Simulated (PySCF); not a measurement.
# FH5P2Si2: core binding energies at several levels of theory

Aim: compute the core binding energies of FH5P2Si2 (`F[SiH]1P[SiH2]P1`) at several levels, and see how far they spread and what each costs.

Computed with PySCF 2.14.0, with density-fitted response routines of our own, on a single molecule in the gas phase. Atoms are numbered from 0 throughout.

### 1 The starting structure

10 atoms, charge 0, multiplicity 1; geometry from: PBE0-D3(BJ)/def2-SVP.

Bonds of the start (Å): F0–Si1 1.63, Si1–P2 2.27, P2–Si3 2.29, Si3–P4 2.28, P4–Si1 2.26, Si1–H5 1.49, P2–H6 1.43, Si3–H7 1.49, Si3–H8 1.49, P4–H9 1.43.

### 2 X-ray photoelectron lines: SCAN, X2C

What the job is given:

```
{"job": {"kind": "xps"}, "charge": 0, "multiplicity": 1}
F      0.173758    -2.676257    -0.526601
Si     0.158552    -1.250285     0.254809
P     -1.711658    -0.032613    -0.137199
Si    -0.080659     1.565633    -0.009320
P      1.683976     0.216563    -0.527129
H      0.301319    -1.543383     1.709206
H     -1.472141    -0.130679    -1.548330
H     -0.281006     2.672222    -0.988547
H     -0.010068     2.123752     1.372907
H      2.459467     0.354286     0.664110
```

Level: delta-SCF UKS SCAN, pcX-2 on the ionised atom, pcseg-1 elsewhere, spin-free X2C.

Launch:

```bash
$ OMP_NUM_THREADS=1 python probes_run.py task.json out
```

This one command runs all jobs of the session in turn.

What it wrote:

```text
ground state, core basis on atom 0 (F), 142 functions
  cycle   1  E = -1367.21142650  |g| = 6.51e-01
  cycle   2  E = -1366.99839792  |g| = 1.35e+00
  cycle   3  E = -1367.28159020  |g| = 1.14e-01
  cycle   4  E = -1367.28482874  |g| = 4.78e-02
  cycle   5  E = -1367.28552999  |g| = 1.29e-02
  cycle   6  E = -1367.28557852  |g| = 5.72e-03
  cycle   7  E = -1367.28558485  |g| = 1.10e-03
  cycle   8  E = -1367.28558790  |g| = 2.71e-04
  E(ground) = -1367.39024230 Eh
hole in F 1s of atom 0
  cycle   1  E = -1340.93418517  |g| = 2.59e+00
  cycle   2  E = -1340.65157700  |g| = 2.20e+00
  cycle   3  E = -1341.70206899  |g| = 4.58e-01
  cycle   4  E = -1341.72252610  |g| = 3.83e-01
  cycle   5  E = -1341.84238938  |g| = 4.20e-02
  cycle   6  E = -1341.84323551  |g| = 2.37e-02
  cycle   7  E = -1341.84366397  |g| = 5.95e-03
  cycle   8  E = -1341.84368711  |g| = 2.96e-03
  cycle   9  E = -1341.84369156  |g| = 5.80e-04
  cycle  10  E = -1341.84369278  |g| = 2.85e-04
  E(ion) = -1341.95514136 Eh   <S^2> = 0.7570   hole on atom = 1.000   binding energy = 692.124 eV
ground state, core basis on atom 1 (Si), 153 functions
  cycle   1  E = -1367.34137092  |g| = 3.08e-01
  cycle   2  E = -1367.33686732  |g| = 2.03e-01
  cycle   3  E = -1367.33820800  |g| = 1.78e-01
  cycle   4  E = -1367.34334148  |g| = 1.17e-02
  cycle   5  E = -1367.34336337  |g| = 3.53e-03
  cycle   6  E = -1367.34336712  |g| = 4.79e-04
  E(ground) = -1367.40263551 Eh
hole in Si 1s of atom 1
  cycle   1  E = -1298.35482056  |g| = 4.35e+00
  cycle   2  E = -1297.39381292  |g| = 2.55e+00
  cycle   3  E = -1298.00393816  |g| = 1.31e+00
  cycle   4  E = -1299.27805598  |g| = 4.52e-01
  cycle   5  E = -1299.42350330  |g| = 1.06e-01
  cycle   6  E = -1299.42680717  |g| = 7.49e-02
  cycle   7  E = -1299.43005337  |g| = 2.43e-02
  cycle   8  E = -1299.43034795  |g| = 8.09e-03
  cycle   9  E = -1299.43037473  |g| = 3.04e-03
  cycle  10  E = -1299.43037870  |g| = 1.23e-03
  cycle  11  E = -1299.43037899  |g| = 3.83e-04
  E(ion) = -1299.49856395 Eh   <S^2> = 0.7529   hole on atom = 1.000   binding energy = 1847.764 eV
hole in Si 2p of atom 1
  cycle   1  E = -1363.01855053  |g| = 1.24e+00
  cycle   2  E = -1362.18362826  |g| = 1.56e+00
  cycle   3  E = -1363.17178409  |g| = 4.84e-01
  cycle   4  E = -1363.34091294  |g| = 1.52e-01
  cycle   5  E = -1363.35541653  |g| = 6.87e-02
  cycle   6  E = -1363.35827507  |g| = 2.28e-02
  cycle   7  E = -1363.35855036  |g| = 6.87e-03
  cycle   8  E = -1363.35856738  |g| = 3.67e-03
  cycle   9  E = -1363.35857463  |g| = 7.58e-04
  cycle  10  E = -1363.35857354  |g| = 3.55e-04
  E(ion) = -1363.42938149 Eh   <S^2> = 0.7516   hole on atom = 1.003   binding energy = 108.118 eV
  2p3/2 = 107.868 eV   2p1/2 = 108.493 eV
ground state, core basis on atom 2 (P), 153 functions
  cycle   1  E = -1367.35242766  |g| = 3.41e-01
  cycle   2  E = -1367.35181148  |g| = 5.98e-02
  cycle   3  E = -1367.35037259  |g| = 9.01e-02
  cycle   4  E = -1367.35309455  |g| = 5.25e-03
  cycle   5  E = -1367.35309971  |g| = 2.77e-03
  cycle   6  E = -1367.35310398  |g| = 5.33e-04
  cycle   7  E = -1367.35310093  |g| = 1.65e-04
  E(ground) = -1367.42501181 Eh
hole in P 1s of atom 2
  cycle   1  E = -1287.18777372  |g| = 4.72e+00
  cycle   2  E = -1285.60886670  |g| = 2.61e+00
  cycle   3  E = -1278.90093649  |g| = 2.71e+00
  cycle   4  E = -1288.32550296  |g| = 2.28e-01
  cycle   5  E = -1288.31989328  |g| = 2.43e-01
  cycle   6  E = -1288.35426710  |g| = 7.66e-02
  cycle   7  E = -1288.35616273  |g| = 2.93e-02
  cycle   8  E = -1288.35652322  |g| = 8.07e-03
  cycle   9  E = -1288.35655727  |g| = 2.39e-03
  cycle  10  E = -1288.35656083  |g| = 5.57e-04
  cycle  11  E = -1288.35656159  |g| = 2.55e-04
  E(ion) = -1288.42893474 Eh   <S^2> = 0.7521   hole on atom = 1.000   binding energy = 2149.593 eV
hole in P 2p of atom 2
  cycle   1  E = -1361.92494054  |g| = 1.39e+00
  cycle   2  E = -1360.45782953  |g| = 1.78e+00
  cycle   3  E = -1361.95723928  |g| = 6.61e-01
  cycle   4  E = -1362.31455704  |g| = 1.63e-01
  cycle   5  E = -1362.32710479  |g| = 7.78e-02
  cycle   6  E = -1362.33115288  |g| = 2.93e-02
  cycle   7  E = -1362.33159245  |g| = 1.33e-02
  cycle   8  E = -1362.33166546  |g| = 5.57e-03
  cycle   9  E = -1362.33167545  |g| = 1.78e-03
  cycle  10  E = -1362.33167978  |g| = 6.78e-04
  cycle  11  E = -1362.33167762  |g| = 3.36e-04
  E(ion) = -1362.41496343 Eh   <S^2> = 0.7542   hole on atom = 1.002   binding energy = 136.330 eV
  2p3/2 = 136.079 eV   2p1/2 = 136.968 eV
ground state, core basis on atom 3 (Si), 153 functions
  cycle   1  E = -1367.33295634  |g| = 2.88e-01
  cycle   2  E = -1367.33241535  |g| = 5.80e-02
  cycle   3  E = -1367.33124183  |g| = 7.69e-02
  cycle   4  E = -1367.33351867  |g| = 1.09e-02
  cycle   5  E = -1367.33353953  |g| = 3.28e-03
  cycle   6  E = -1367.33354528  |g| = 5.68e-04
  cycle   7  E = -1367.33354608  |g| = 1.56e-04
  E(ground) = -1367.39342299 Eh
hole in Si 1s of atom 3
  cycle   1  E = -1298.37362330  |g| = 4.35e+00
  cycle   2  E = -1297.89167146  |g| = 2.37e+00
  cycle   3  E = -1298.34548413  |g| = 1.16e+00
  cycle   4  E = -1299.29866234  |g| = 4.64e-01
  cycle   5  E = -1299.44634697  |g| = 1.55e-01
  cycle   6  E = -1299.45051085  |g| = 1.12e-01
  cycle   7  E = -1299.45492436  |g| = 1.32e-02
  cycle   8  E = -1299.45504394  |g| = 4.46e-03
  cycle   9  E = -1299.45505592  |g| = 2.08e-03
  cycle  10  E = -1299.45505826  |g| = 6.32e-04
  cycle  11  E = -1299.45505804  |g| = 4.63e-04
  E(ion) = -1299.52336781 Eh   <S^2> = 0.7532   hole on atom = 1.000   binding energy = 1846.838 eV
hole in Si 2p of atom 3
  cycle   1  E = -1363.03470384  |g| = 1.24e+00
  cycle   2  E = -1362.44577095  |g| = 1.40e+00
  cycle   3  E = -1363.22394082  |g| = 4.42e-01
  cycle   4  E = -1363.36452170  |g| = 1.48e-01
  cycle   5  E = -1363.37696742  |g| = 7.09e-02
  cycle   6  E = -1363.37892300  |g| = 1.61e-02
  cycle   7  E = -1363.37902295  |g| = 5.06e-03
  cycle   8  E = -1363.37903887  |g| = 1.84e-03
  cycle   9  E = -1363.37903838  |g| = 5.39e-04
  cycle  10  E = -1363.37904043  |g| = 3.32e-04
  E(ion) = -1363.45075836 Eh   <S^2> = 0.7523   hole on atom = 1.002   binding energy = 107.285 eV
  2p3/2 = 107.094 eV   2p1/2 = 107.717 eV
```

Run time: 63 s. Hardware: 1 thread of Arm Neoverse N1, shared host; peak memory 0.57 GiB.

Binding energies by hole, beside the orbital energy of the ground state; the difference holds orbital relaxation and, for a density functional, its self-interaction error:

| hole | stands for | environment | ΔSCF (eV; 2p as the shell's mean) | −ε (eV) | ⟨S²⟩ |
| --- | --- | --- | --- | --- | --- |
| F1s on F0 | F0 | fluorine bonded to Si | 692.12 | 666.6 | 0.757 |
| Si1s on Si1 | Si1 | silicon bonded to F, 2 P, H, in a 4-membered ring | 1847.76 | 1795.1 | 0.753 |
| Si2p on Si1 | Si1 | silicon bonded to F, 2 P, H, in a 4-membered ring | 108.08 | 97.7 | 0.752 |
| P1s on P2 | P2, P4 | phosphorus bonded to 2 Si, H, in a 4-membered ring | 2149.59 | 2092.9 | 0.752 |
| P2p on P2 | P2, P4 | phosphorus bonded to 2 Si, H, in a 4-membered ring | 136.38 | 125.9 | 0.754 |
| Si1s on Si3 | Si3 | silicon bonded to 2 P, 2 H, in a 4-membered ring | 1846.84 | 1794.3 | 0.753 |
| Si2p on Si3 | Si3 | silicon bonded to 2 P, 2 H, in a 4-membered ring | 107.30 | 97.1 | 0.752 |

Each hole run stands for the others of its class of like atoms.

With the spin-orbit splitting: Si1 2p3/2 107.87, 2p1/2 108.49 eV; P2 2p3/2 136.08, 2p1/2 136.97 eV; Si3 2p3/2 107.09, 2p1/2 107.72 eV. The table gives each 2p level as the mean over the whole 2p shell (two parts 2p3/2, one part 2p1/2), which differs a little from the single hole in the log.

### 3 X-ray photoelectron lines: B3LYP, X2C

The job, as its differences from that of step 2:

```diff
@@ -1,2 +1,2 @@
-{"job": {"kind": "xps"}, "charge": 0, "multiplicity": 1}
+{"job": {"kind": "xps", "xc": "B3LYP"}, "charge": 0, "multiplicity": 1}
 F      0.173758    -2.676257    -0.526601
```

Level: delta-SCF UKS B3LYP, pcX-2 on the ionised atom, pcseg-1 elsewhere, spin-free X2C.

What it wrote:

```text
ground state, core basis on atom 0 (F), 142 functions
  cycle   1  E = -1367.29868172  |g| = 6.15e-01
  cycle   2  E = -1367.15780111  |g| = 1.15e+00
  cycle   3  E = -1367.36412589  |g| = 6.68e-02
  cycle   4  E = -1367.36520470  |g| = 3.15e-02
  cycle   5  E = -1367.36553453  |g| = 5.84e-03
  cycle   6  E = -1367.36555003  |g| = 1.51e-03
  cycle   7  E = -1367.36555056  |g| = 2.56e-04
  E(ground) = -1367.36538267 Eh
hole in F 1s of atom 0
  cycle   1  E = -1341.02659318  |g| = 2.60e+00
  cycle   2  E = -1340.94281745  |g| = 2.14e+00
  cycle   3  E = -1341.88341233  |g| = 3.33e-01
  cycle   4  E = -1341.90021111  |g| = 2.32e-01
  cycle   5  E = -1341.94291387  |g| = 1.90e-02
  cycle   6  E = -1341.94312871  |g| = 8.00e-03
  cycle   7  E = -1341.94317830  |g| = 1.32e-03
  cycle   8  E = -1341.94318077  |g| = 6.18e-04
  cycle   9  E = -1341.94318244  |g| = 1.43e-04
  E(ion) = -1341.94308918 Eh   <S^2> = 0.7546   hole on atom = 1.000   binding energy = 691.776 eV
ground state, core basis on atom 1 (Si), 153 functions
  cycle   1  E = -1367.38708192  |g| = 1.79e-01
  cycle   2  E = -1367.38583927  |g| = 1.19e-01
  cycle   3  E = -1367.38710116  |g| = 7.74e-02
  cycle   4  E = -1367.38809347  |g| = 8.42e-03
  cycle   5  E = -1367.38810030  |g| = 1.92e-03
  cycle   6  E = -1367.38810193  |g| = 1.12e-04
  E(ground) = -1367.38741908 Eh
hole in Si 1s of atom 1
  cycle   1  E = -1298.44034350  |g| = 4.39e+00
  cycle   2  E = -1298.01718658  |g| = 2.37e+00
  cycle   3  E = -1298.63951845  |g| = 1.10e+00
  cycle   4  E = -1299.42921917  |g| = 3.96e-01
  cycle   5  E = -1299.53264738  |g| = 8.61e-02
  cycle   6  E = -1299.53385766  |g| = 6.81e-02
  cycle   7  E = -1299.53568233  |g| = 9.54e-03
  cycle   8  E = -1299.53572560  |g| = 3.11e-03
  cycle   9  E = -1299.53573250  |g| = 6.50e-04
  cycle  10  E = -1299.53573352  |g| = 2.36e-04
  E(ion) = -1299.53502081 Eh   <S^2> = 0.7521   hole on atom = 1.000   binding energy = 1846.358 eV
hole in Si 2p of atom 1
  cycle   1  E = -1363.07348909  |g| = 1.24e+00
  cycle   2  E = -1362.60813501  |g| = 1.36e+00
  cycle   3  E = -1363.32002458  |g| = 3.65e-01
  cycle   4  E = -1363.41145495  |g| = 9.93e-02
  cycle   5  E = -1363.41745180  |g| = 3.41e-02
  cycle   6  E = -1363.41812633  |g| = 7.78e-03
  cycle   7  E = -1363.41815347  |g| = 2.50e-03
  cycle   8  E = -1363.41815559  |g| = 9.24e-04
  cycle   9  E = -1363.41815569  |g| = 2.12e-04
  E(ion) = -1363.41743756 Eh   <S^2> = 0.7518   hole on atom = 1.002   binding energy = 108.029 eV
  2p3/2 = 107.782 eV   2p1/2 = 108.403 eV
ground state, core basis on atom 2 (P), 153 functions
  cycle   1  E = -1367.40681239  |g| = 1.91e-01
  cycle   2  E = -1367.40684743  |g| = 3.73e-02
  cycle   3  E = -1367.40678870  |g| = 3.49e-02
  cycle   4  E = -1367.40704892  |g| = 8.44e-03
  cycle   5  E = -1367.40706081  |g| = 1.72e-03
  cycle   6  E = -1367.40706268  |g| = 1.59e-04
  E(ground) = -1367.40703190 Eh
hole in P 1s of atom 2
  cycle   1  E = -1287.31469358  |g| = 4.76e+00
  cycle   2  E = -1286.79087627  |g| = 2.42e+00
  cycle   3  E = -1285.57013940  |g| = 1.87e+00
  cycle   4  E = -1288.41786486  |g| = 2.62e-01
  cycle   5  E = -1288.46666586  |g| = 1.20e-01
  cycle   6  E = -1288.47624514  |g| = 3.86e-02
  cycle   7  E = -1288.47708017  |g| = 1.24e-02
  cycle   8  E = -1288.47713721  |g| = 4.30e-03
  cycle   9  E = -1288.47714474  |g| = 1.22e-03
  cycle  10  E = -1288.47714473  |g| = 3.17e-04
  E(ion) = -1288.47715038 Eh   <S^2> = 0.7519   hole on atom = 1.000   binding energy = 2147.791 eV
hole in P 2p of atom 2
  cycle   1  E = -1362.00589476  |g| = 1.37e+00
  cycle   2  E = -1361.62608344  |g| = 1.35e+00
  cycle   3  E = -1362.30978339  |g| = 3.46e-01
  cycle   4  E = -1362.39369520  |g| = 1.28e-01
  cycle   5  E = -1362.40366625  |g| = 4.94e-02
  cycle   6  E = -1362.40496708  |g| = 1.13e-02
  cycle   7  E = -1362.40501504  |g| = 3.61e-03
  cycle   8  E = -1362.40502041  |g| = 9.77e-04
  cycle   9  E = -1362.40502259  |g| = 2.85e-04
  E(ion) = -1362.40503017 Eh   <S^2> = 0.7526   hole on atom = 1.002   binding energy = 136.111 eV
  2p3/2 = 135.863 eV   2p1/2 = 136.746 eV
ground state, core basis on atom 3 (Si), 153 functions
  cycle   1  E = -1367.37791287  |g| = 1.62e-01
  cycle   2  E = -1367.37795273  |g| = 3.31e-02
  cycle   3  E = -1367.37794333  |g| = 2.43e-02
  cycle   4  E = -1367.37808141  |g| = 6.08e-03
  cycle   5  E = -1367.37809224  |g| = 1.10e-03
  cycle   6  E = -1367.37809189  |g| = 1.10e-04
  E(ground) = -1367.37822578 Eh
hole in Si 1s of atom 3
  cycle   1  E = -1298.45774261  |g| = 4.39e+00
  cycle   2  E = -1298.34137502  |g| = 2.23e+00
  cycle   3  E = -1298.88468868  |g| = 9.55e-01
  cycle   4  E = -1299.45739516  |g| = 3.82e-01
  cycle   5  E = -1299.55908933  |g| = 8.22e-02
  cycle   6  E = -1299.56017446  |g| = 6.16e-02
  cycle   7  E = -1299.56146163  |g| = 5.72e-03
  cycle   8  E = -1299.56148354  |g| = 1.57e-03
  cycle   9  E = -1299.56148502  |g| = 4.08e-04
  E(ion) = -1299.56164922 Eh   <S^2> = 0.7522   hole on atom = 1.000   binding energy = 1845.383 eV
hole in Si 2p of atom 3
  cycle   1  E = -1363.08838205  |g| = 1.23e+00
  cycle   2  E = -1362.77059333  |g| = 1.25e+00
  cycle   3  E = -1363.36157789  |g| = 3.17e-01
  cycle   4  E = -1363.43286972  |g| = 9.95e-02
  cycle   5  E = -1363.43874491  |g| = 4.12e-02
  cycle   6  E = -1363.43937794  |g| = 6.05e-03
  cycle   7  E = -1363.43939678  |g| = 1.65e-03
  cycle   8  E = -1363.43939751  |g| = 6.55e-04
  cycle   9  E = -1363.43939759  |g| = 1.93e-04
  E(ion) = -1363.43956549 Eh   <S^2> = 0.7524   hole on atom = 1.002   binding energy = 107.176 eV
  2p3/2 = 106.993 eV   2p1/2 = 107.613 eV
```

It took 95 s on 1 thread of Arm Neoverse N1, shared host; peak memory 0.65 GiB.

The holes in one table. −ε is the ground-state orbital energy:

| hole | stands for | environment | ΔSCF (eV; 2p as the shell's mean) | −ε (eV) | ⟨S²⟩ |
| --- | --- | --- | --- | --- | --- |
| F1s on F0 | F0 | fluorine bonded to Si | 691.78 | 672.0 | 0.755 |
| Si1s on Si1 | Si1 | silicon bonded to F, 2 P, H, in a 4-membered ring | 1846.36 | 1804.5 | 0.752 |
| Si2p on Si1 | Si1 | silicon bonded to F, 2 P, H, in a 4-membered ring | 107.99 | 100.3 | 0.752 |
| P1s on P2 | P2, P4 | phosphorus bonded to 2 Si, H, in a 4-membered ring | 2147.79 | 2102.3 | 0.752 |
| P2p on P2 | P2, P4 | phosphorus bonded to 2 Si, H, in a 4-membered ring | 136.16 | 128.1 | 0.753 |
| Si1s on Si3 | Si3 | silicon bonded to 2 P, 2 H, in a 4-membered ring | 1845.38 | 1803.8 | 0.752 |
| Si2p on Si3 | Si3 | silicon bonded to 2 P, 2 H, in a 4-membered ring | 107.20 | 99.6 | 0.752 |

Each hole run stands for the others of its class of like atoms.

With the spin-orbit splitting: Si1 2p3/2 107.78, 2p1/2 108.40 eV; P2 2p3/2 135.86, 2p1/2 136.75 eV; Si3 2p3/2 106.99, 2p1/2 107.61 eV. The table gives each 2p level as the mean over the whole 2p shell (two parts 2p3/2, one part 2p1/2), which differs a little from the single hole in the log.

(Continued in part 2 of 4.)
